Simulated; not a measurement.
# AlCl2F: a trial structure relaxed, part 3 of 3

Where does this trial cell of AlCl2F go when cell and atoms are let free?

DFT PBE, scalar-relativistic, plane waves, PAW. Earlier steps stand in the parts before.

## 4. Another rough relaxation

The end of the coarse run is made exact in the group found at a tolerance of 0.06 Å and reduced to its primitive cell.

File input.yaml:

```yaml
crystal:
  lattice:
    - [4.5359229188, 0.0, 0.0]
    - [-2.2679614594, 3.9282244773, 0.0]
    - [0.0, 0.0, 3.6586488842]
  atoms:
    - { symbol: Al, position: [0.0, 0.0, 0.0] }
    - { symbol: Cl, position: [0.3333333333, 0.6666666667, 0.1614992594] }
    - { symbol: Cl, position: [0.6666666667, 0.3333333333, 0.8385007406] }
    - { symbol: F, position: [0.0, 0.0, 0.5] }
basis:
  ecutwfc: 420
kpoints:
  mp_grid: { grid: [6, 6, 6] }
hamiltonian:
  xc: pbe
scf:
  occupations: { method: gaussian, width: 0.1 }
  lower_state_search: "off"
output:
  forces: true
  stress: true
  eigenvalues: true
relax:
  adjacent_minimum: "off"
  f_tol: 0.04
  max_steps: 70
  cell: { stress_tol: 0.4 }
```

The run is started by

```console
$ dft run input.yaml --threads 1 --pin off --max-ram 2560MiB --backend cpu --events-out ev --progress --plain --runs-dir out
```

Standard output (excerpt; [...] marks lines left out):

```text
Warning: RAYON_NUM_THREADS=1 ignored (pool sized by the plan → 1); use --threads N
[...]
Pseudopotentials: kind: paw
Pseudopotential: Al, paw, valence charge 3, recommended cutoff 420 eV (normal), Al.paw
Pseudopotential: Cl, paw, valence charge 7, recommended cutoff 420 eV (normal), Cl.paw
Pseudopotential: F, paw, valence charge 7, recommended cutoff 420 eV (normal), F.paw
Functional definition: PBE
[...]
Crystal: 4 atoms, lattice volume = 65.190 Å³
[...]
  F+E_penalty+E_count = -3508.33473027 eV   max|allowed force component| = 4.727e-3 eV/Å   (the final SCF, on the basis selected at the relaxed cell)
  cell:  # Å, volume = 65.1903 Å³
    - [4.535922918806432, 0.0, 0.0]
    - [-2.267961459403216, 3.9282244772944295, 0.0]
    - [0.0, 0.0, 3.6586488842]
  atoms:
    - { symbol: Al, position: [0.0, 0.0, 0.0] }
    - { symbol: Cl, position: [0.3333333333333333, 0.6666666666666667, 0.1614992594] }
    - { symbol: Cl, position: [0.6666666666666667, 0.3333333333333333, 0.8385007406] }
    - { symbol: F, position: [0.0, 0.0, 0.5] }
```

Wall time 1.6 s (1 thread of AMD EPYC 9R45 (Zen 5), shared host); peak memory 0.39 GiB.

The steps of the relaxation:

| step | energy from step 1 (eV/cell) | largest force component (eV/Å) | pressure (GPa) | volume (Å³) |
| --- | --- | --- | --- | --- |
| 1 | 0.0000 | 0.0047 | 0.03 | 65.19 |
| 2 | 0.0000 | 0.0047 | 0.03 | 65.19 |

Step 1 is the start. Step 2 repeats the geometry before it on a plane-wave basis chosen anew for that cell, so its energy need not be comparable with the rows above.

|  | before | after | change |
| --- | --- | --- | --- |
| a (Å) | 4.536 | 4.536 | 0.0 % |
| b (Å) | 4.536 | 4.536 | 0.0 % |
| c (Å) | 3.659 | 3.659 | 0.0 % |
| volume (Å³/atom) | 16.30 | 16.30 | 0.0 % |
| shortest distance (Å) | 1.829 | 1.829 | 0.0 % |
| space group (0.01 Å) | P-3m1 | P-3m1 | same |

The run keeps the 12 symmetry operations of the start, so it could not have lowered the symmetry.

## 5. Full relaxation

The end of the coarse run is made exact in the group found at a tolerance of 0.06 Å and reduced to its primitive cell.

input.yaml, as its differences from that of step 4:

```diff
@@ -13,3 +13,3 @@
 kpoints:
-  mp_grid: { grid: [6, 6, 6] }
+  mp_grid: { grid: [6, 6, 8] }
 hamiltonian:
@@ -17,4 +17,3 @@
 scf:
-  occupations: { method: gaussian, width: 0.1 }
-  lower_state_search: "off"
+  occupations: { method: gaussian, width: 0.02 }
 output:
@@ -25,4 +24,4 @@
   adjacent_minimum: "off"
-  f_tol: 0.04
-  max_steps: 70
-  cell: { stress_tol: 0.4 }
+  f_tol: 0.01
+  max_steps: 80
+  cell: { stress_tol: 0.05 }
```

The run is started by

```console
$ dft run input.yaml --threads 1 --pin off --max-ram 2560MiB --backend cpu --events-out ev --progress --plain --runs-dir out
```

Standard output (excerpt; [...] marks lines left out):

```text
Warning: RAYON_NUM_THREADS=1 ignored (pool sized by the plan → 1); use --threads N
[...]
[... 5 set-up lines as earlier in the session ...]
[...]
Crystal: 4 atoms, lattice volume = 65.190 Å³
[...]
  F+E_penalty+E_count = -3508.33472664 eV   max|allowed force component| = 4.661e-3 eV/Å   (the final SCF, on the basis selected at the relaxed cell)
  cell:  # Å, volume = 65.1903 Å³
    - [4.535922918806432, 0.0, 0.0]
    - [-2.267961459403216, 3.9282244772944295, 0.0]
    - [0.0, 0.0, 3.6586488842]
  atoms:
    - { symbol: Al, position: [0.0, 0.0, 0.0] }
    - { symbol: Cl, position: [0.3333333333333333, 0.6666666666666667, 0.1614992594] }
    - { symbol: Cl, position: [0.6666666666666667, 0.3333333333333333, 0.8385007406] }
    - { symbol: F, position: [0.0, 0.0, 0.5] }
```

It took 2.1 s on 1 thread of AMD EPYC 9R45 (Zen 5), shared host; peak memory 0.39 GiB.

Step by step:

| step | E - E(step 1) (eV/cell) | largest force component (eV/Å) | pressure (GPa) | volume (Å³) |
| --- | --- | --- | --- | --- |
| 1 | 0.0000 | 0.0047 | 0.03 | 65.19 |
| 2 | 0.0000 | 0.0047 | 0.03 | 65.19 |

Step 1 is the start. Step 2 repeats the geometry before it on a plane-wave basis chosen anew for that cell, so its energy need not be comparable with the rows above.

|  | before | after | change |
| --- | --- | --- | --- |
| a (Å) | 4.536 | 4.536 | 0.0 % |
| b (Å) | 4.536 | 4.536 | 0.0 % |
| c (Å) | 3.659 | 3.659 | 0.0 % |
| volume (Å³/atom) | 16.30 | 16.30 | 0.0 % |
| shortest distance (Å) | 1.829 | 1.829 | 0.0 % |
| space group (0.01 Å) | P-3m1 | P-3m1 | same |

The run keeps the 12 symmetry operations of the start, so it could not have lowered the symmetry.

## 6. Results

The summary covers parts 1 to 3. Changes of volume or cell count from the first structure of part 1.

| quantity | value |
| --- | --- |
| symmetry at the end (tolerance 0.02 Å) | space group P-3m1 (No. 164) |
| conventional cell | a = 4.536 Å, b = 4.536 Å, c = 3.659 Å, α = 90.00°, β = 90.00°, γ = 120.00° |
| volume | 16.30 Å³/atom |
| energy over the elements (uncorrected; H, N, O, F and Cl as molecules) | -1.59 eV/atom |
| gap on the mesh | 1.52 eV |

**Reading.** The space group P-3m1 (No. 164) is kept, and the volume per atom shrinks by 13.3 % from the first guess. It lies below the elements, which doesn't yet make it stable: competing phases were not computed in this session. No finished test with a distortion of lower symmetry is shown, so the end may be a saddle point.
